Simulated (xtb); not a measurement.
# BNH2BrCl (SMILES NB(Cl)Br) at GFN0-xTB

Aim: the vertical singlet–triplet gap of BNH2BrCl at GFN0-xTB, from 2 runs. 

Program for the calculation: xtb 6.7.1.

16 further runs of the same task are left out: 16 set aside as unsound or not needed.

### 1 The molecule

BNH2BrCl: 6 atoms, total charge 0, spin state singlet. SMILES: `NB(Cl)Br`. Geometry: relaxed at PBE0-D4/def2-TZVP.

Bond lengths: N1–B2 1.382 Å, B2–Cl3 1.757 Å, B2–Br4 1.926 Å, N1–H5 1.005 Å, N1–H6 1.006 Å. Angles: N1–B2–Cl3 120.6°, N1–B2–Br4 119.8°, Cl3–B2–Br4 119.6°, B2–N1–H5 122.5°, B2–N1–H6 122.2°, H5–N1–H6 115.3°.

### 2 Energy and forces at GFN0-xTB

File in.coord:

```
$coord angs
     0.5594000     0.4762000     0.3552000  N
    -0.4019000    -0.3153000    -0.2446000  B
    -2.0916000     0.1674000    -0.2341000  Cl
     0.1116000    -1.9628000    -1.1007000  Br
     1.5333000     0.2277000     0.3660000  H
     0.3313000     1.3427000     0.8120000  H
$end
```

Started as:

```sh
$ xtb in.coord --grad --gfn 0 > out.txt 2> xtb.err
```

Output:

```text
* xtb version 6.7.1
[...]
          :  # basis functions                  32          :
[...]
          :  # electrons                        24          :
[...]
 Zeroth order Hamiltonian       ...        0 min,  0.000 sec ( 13.138%)
[...]
         ::                     SUMMARY                     ::
         :::::::::::::::::::::::::::::::::::::::::::::::::::::
         :: total energy             -13.406939151498 Eh    ::
         :: gradient norm              0.022087578240 Eh/a0 ::
         :: HOMO-LUMO gap              5.540221308335 eV    ::
         ::.................................................::
         :: H0 energy                -13.416527137698 Eh    ::
         :: repulsion energy           0.087659033479 Eh    ::
         :: electrostat energy        -0.068873106963 Eh    ::
         :: -> Gsolv                   0.000000000000 Eh    ::
         ::    -> Gsasa                0.000000000000 Eh    ::
         ::    -> Gshift               0.000000000000 Eh    ::
         :: dispersion energy         -0.001475375728 Eh    ::
         :: short-range corr.         -0.007722564587 Eh    ::
         :: add. restraining           0.000000000000 Eh    ::
         :: total charge              -0.000000000000 e     ::
         :::::::::::::::::::::::::::::::::::::::::::::::::::::
[...]
        12        2.0000           -0.4230325             -11.5113 (HOMO)
        13                         -0.2194331              -5.9711 (LUMO)
[...]
     #   Z          covCN         q      C6AA      α(0)
     1   7 N        2.613    -0.956    48.403    10.416
     2   5 B        2.510     0.295    30.655     9.294
     3  17 Cl       0.930    -0.058    99.004    15.210
     4  35 Br       0.980    -0.149   184.700    21.927
     5   1 H        0.860     0.437     0.417     1.011
     6   1 H        0.860     0.429     0.429     1.026
[...]
     #   Z sym  total        # sym  WBO       # sym  WBO       # sym  WBO
 ---------------------------------------------------------------------------
     1   7 N    3.152 --     2 B    1.168     5 H    0.957     6 H    0.956
     2   5 B    2.976 --     1 N    1.168     4 Br   0.912     3 Cl   0.889
     3  17 Cl   0.991 --     2 B    0.889
     4  35 Br   1.018 --     2 B    0.912
     5   1 H    0.971 --     1 N    0.957
     6   1 H    0.973 --     1 N    0.956
 ---------------------------------------------------------------------------
[...]
          | TOTAL ENERGY              -13.406939151498 Eh   |
          | GRADIENT NORM               0.022087578240 Eh/α |
          | HOMO-LUMO GAP               5.540221308335 eV   |
           -------------------------------------------------
[...]
```

Standard error:

```text
normal termination of xtb
```

Run time: 0.047 s. Hardware: 1 thread of Intel Xeon Platinum 8488C (Sapphire Rapids), shared host.

### 3 The triplet, same level

File struc.xyz:

```xyz
6

N      0.55940     0.47620     0.35520
B     -0.40190    -0.31530    -0.24460
Cl    -2.09160     0.16740    -0.23410
Br     0.11160    -1.96280    -1.10070
H      1.53330     0.22770     0.36600
H      0.33130     1.34270     0.81200
```

Started as:

```sh
$ xtb struc.xyz --grad --gfn 0 -c 0 -u 2 -P 1 | tee struc.out
```

Output:

```text
* xtb version 6.7.1
[...]
          :  # basis functions                  32          :
[...]
          :  # electrons                        24          :
[...]
 Zeroth order Hamiltonian       ...        0 min,  0.000 sec ( 14.203%)
[...]
         ::                     SUMMARY                     ::
         :::::::::::::::::::::::::::::::::::::::::::::::::::::
         :: total energy             -13.203611718659 Eh    ::
         :: gradient norm              0.108820163389 Eh/a0 ::
         :: HOMO-LUMO gap              0.720001137531 eV    ::
         ::.................................................::
         :: H0 energy                -13.213199704859 Eh    ::
         :: repulsion energy           0.087659033479 Eh    ::
         :: electrostat energy        -0.068873106963 Eh    ::
         :: -> Gsolv                   0.000000000000 Eh    ::
         ::    -> Gsasa                0.000000000000 Eh    ::
         ::    -> Gshift               0.000000000000 Eh    ::
         :: dispersion energy         -0.001475375728 Eh    ::
         :: short-range corr.         -0.007722564587 Eh    ::
         :: add. restraining           0.000000000000 Eh    ::
         :: total charge              -0.000000000000 e     ::
         :::::::::::::::::::::::::::::::::::::::::::::::::::::
[...]
        13        1.0000           -0.2194331              -5.9711 (HOMO)
        14        0.0000           -0.1929736              -5.2511 (LUMO)
[...]
     #   Z          covCN         q      C6AA      α(0)
     1   7 N        2.613    -0.956    48.403    10.416
     2   5 B        2.510     0.295    30.655     9.294
     3  17 Cl       0.930    -0.058    99.004    15.210
     4  35 Br       0.980    -0.149   184.700    21.927
     5   1 H        0.860     0.437     0.417     1.011
     6   1 H        0.860     0.429     0.429     1.026
[...]
     #   Z sym  total        # sym  WBO       # sym  WBO       # sym  WBO
 ---------------------------------------------------------------------------
     1   7 N    2.990 --     2 B    1.011     5 H    0.957     6 H    0.955
     2   5 B    2.972 --     4 Br   1.017     1 N    1.011     3 Cl   0.938
     3  17 Cl   1.131 --     2 B    0.938     4 Br   0.146
     4  35 Br   1.207 --     2 B    1.017     3 Cl   0.146
     5   1 H    0.969 --     1 N    0.957
     6   1 H    0.973 --     1 N    0.955
 ---------------------------------------------------------------------------
[...]
          | TOTAL ENERGY              -13.203611718659 Eh   |
          | GRADIENT NORM               0.108820163389 Eh/α |
          | HOMO-LUMO GAP               0.720001137531 eV   |
           -------------------------------------------------
[...]
```

Standard error:

```text
normal termination of xtb
```

It took 0.034 s on 1 thread of Intel Xeon Platinum 8488C (Sapphire Rapids), shared host.

### 4 Results

Level: GFN0-xTB.

```
                                        quantity         value
                           singlet: total energy  -13.40694 Eh
                          singlet: dipole moment        3.46 D
                            singlet: HOMO energy     -11.51 eV
                            singlet: LUMO energy      -5.97 eV
                          singlet: HOMO–LUMO gap       5.54 eV
                      singlet: dispersion energy  -3.87 kJ/mol
               singlet: largest force on an atom    0.679 eV/Å
         singlet: mean polarisability (D4 model)    58.9 bohr³
                           triplet: total energy  -13.20361 Eh
                          triplet: dipole moment        5.98 D
            triplet: HOMO energy (partly filled)      -5.97 eV
                            triplet: LUMO energy      -5.25 eV
                      triplet: dispersion energy  -3.87 kJ/mol
               triplet: largest force on an atom    4.261 eV/Å
         triplet: mean polarisability (D4 model)    58.9 bohr³
vertical energy of the triplet above the singlet      5.533 eV
```

**Reading.** The method runs without spin polarisation, so open shells lack the exchange term that lowers high spin: such gaps come out too high and can have the wrong sign. The largest force (singlet) is 0.68 eV/Å: the shape isn't a stationary point for this species at this level. At this shape the triplet lies 5.53 eV (534 kJ/mol) above the singlet.
